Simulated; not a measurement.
# CH2NSn (SMILES N#[C][SnH2]): UB3LYP/def2-SVPD (core potential)

What is the energy change on altering one bond length of CH2NSn at UB3LYP/def2-SVPD (core potential)? 

The calculation is run with an electronic-structure code.

60 further runs of the same task are left out: 60 set aside as unsound or not needed. Runs told in other sessions of the task aren't counted.

### 1 Starting point

CH2NSn: 5 atoms, total charge 0, spin state doublet. SMILES: `N#[C][SnH2]`. The shape is that of a PBE0-D4/def2-TZVP optimisation.

Bond lengths: N1–C2 1.154 Å, C2–Sn3 2.115 Å, Sn3–H4 1.710 Å, Sn3–H5 1.710 Å. Angles: N1–C2–Sn3 175.8°, C2–Sn3–H4 105.7°, C2–Sn3–H5 105.7°, H4–Sn3–H5 113.6°.

### 2 The energy at UB3LYP/def2-SVPD (core potential)

The input, input.yaml:

```yaml
crystal:
  periodic: [false, false, false]
  atoms:
    - symbol: N
      position_ang: [0.833800, -1.535700, 1.665600]
    - symbol: C
      position_ang: [0.506000, -0.851500, 0.796000]
    - symbol: Sn
      position_ang: [0.009600, 0.331100, -0.886300]
    - symbol: H
      position_ang: [-1.648500, 0.038200, -1.184000]
    - symbol: H
      position_ang: [0.349000, 1.944400, -0.432600]
basis:
  gaussian:
    orbitals: def2-SVPD
magnetization:
  spin_polarized: true
  initial_magnetization: 1
hamiltonian:
  xc: {name: B3LYP}
accuracy: high
output:
  orbitals: {seedname: orbitals}
```

Run with:

```sh
$ dft run input.yaml --threads 1 --pin off --max-ram 3480MiB --events-out events.jsonl --progress --plain --runs-dir runs
```

Standard output:

```text
Warning: RAYON_NUM_THREADS=1 ignored (pool sized by the plan → 1); use --threads N
Functional definition: B3LYP
  name "B3LYP"
  parameter a0 = 0.2
  parameter ax = 0.72
  parameter ac = 0.81
  exchange = (1 - a0 - ax)*slater_x + ax*b88_x + a0*exact_x
  correlation = (1 - ac)*vwn_rpa_c + ac*lyp_c
1938 factors; integrals over basis functions are off by at most 2.8e-9 eV
mean field evaluation 1: about -8383.6976 eV, gradient 3.1e1 eV
mean field evaluation 2: about -8343.4346 eV, gradient 8.1e1 eV
mean field evaluation 4: about -8388.5807 eV, gradient 8.5e0 eV
mean field evaluation 8: about -8389.0388 eV, gradient 2.3e-1 eV
mean field evaluation 16: about -8389.0392 eV, gradient 5.8e-4 eV
mean field -8389.03924933 eV, -308.2915061180 hartree, gradient 1.9e-8 eV, S^2 0.751789; 0 other end points of the search recorded, 0 dependent functions left out
reference -8389.03928682 eV, -308.2915074957 hartree; 19, 18 occupied and 69, 70 virtual orbitals, 1938 factors
Total energy: -8389.03928682 eV, -308.2915074957 hartree
```

Wall time 11 s (1 thread of Arm Neoverse V2, shared host); peak memory 0.39 GiB.

### 3 The distorted shape, same level

The input, run.yaml:

```yaml
crystal:
  periodic: [false, false, false]
  atoms:
    - {symbol: N, position_ang: [1.331276, -1.447822, 1.754918]}
    - {symbol: C, position_ang: [1.003476, -0.763622, 0.885318]}
    - {symbol: Sn, position_ang: [0.507076, 0.418978, -0.796982]}
    - {symbol: H, position_ang: [-1.648500, 0.038200, -1.184000]}
    - {symbol: H, position_ang: [0.846476, 2.032278, -0.343282]}
basis:
  gaussian:
    orbitals: def2-SVPD
magnetization:
  spin_polarized: true
  initial_magnetization: 1
hamiltonian:
  xc: {name: B3LYP}
accuracy: high
output:
  orbitals: {seedname: orbitals}
```

Run with:

```sh
$ dft run run.yaml --threads 1 --pin off --max-ram 3480MiB --events-out events.jsonl --progress --plain --runs-dir runs
```

Standard output (excerpt; [...] marks lines left out):

```text
Warning: RAYON_NUM_THREADS=1 ignored (pool sized by the plan → 1); use --threads N
[... 7 set-up lines as earlier in the session ...]
1944 factors; integrals over basis functions are off by at most 3.2e-9 eV
mean field evaluation 1: about -8383.0745 eV, gradient 3.1e1 eV
mean field evaluation 2: about -8339.7526 eV, gradient 8.3e1 eV
mean field evaluation 4: about -8387.7160 eV, gradient 9.5e0 eV
mean field evaluation 8: about -8388.2222 eV, gradient 1.7e-1 eV
mean field evaluation 16: about -8388.2228 eV, gradient 5.6e-4 eV
mean field evaluation 32: about -8388.2228 eV, gradient 7.9e-8 eV
mean field -8388.22282144 eV, -308.2615029462 hartree, gradient 7.9e-8 eV, S^2 0.761356; 0 other end points of the search recorded, 0 dependent functions left out
reference -8388.22286042 eV, -308.2615043789 hartree; 19, 18 occupied and 69, 70 virtual orbitals, 1944 factors
Total energy: -8388.22286042 eV, -308.2615043789 hartree
```

Wall time 11 s (1 thread of Arm Neoverse V2, shared host); peak memory 0.39 GiB.

### 4 Results

Level: UB3LYP/def2-SVPD (core potential).

| quantity | value |
| --- | --- |
| first shape: total energy | -308.29151 Eh |
| first shape: HOMO energy (highest over α and β) | -6.81 eV |
| first shape: LUMO energy (lowest over α and β) | -4.40 eV |
| first shape: ⟨S²⟩ | 0.752 |
| distorted shape: total energy | -308.26150 Eh |
| distorted shape: HOMO energy (highest over α and β) | -6.98 eV |
| distorted shape: LUMO energy (lowest over α and β) | -4.66 eV |
| distorted shape: ⟨S²⟩ | 0.761 |
| energy change with the Sn3–H4 bond stretched from 1.710 to 2.223 Å | 0.816 eV |

**Reading.** With the Sn3–H4 bond stretched from 1.710 to 2.223 Å the energy rises by 0.82 eV (18.8 kcal/mol). The first shape isn't relaxed at this level, so the change isn't measured from a minimum.
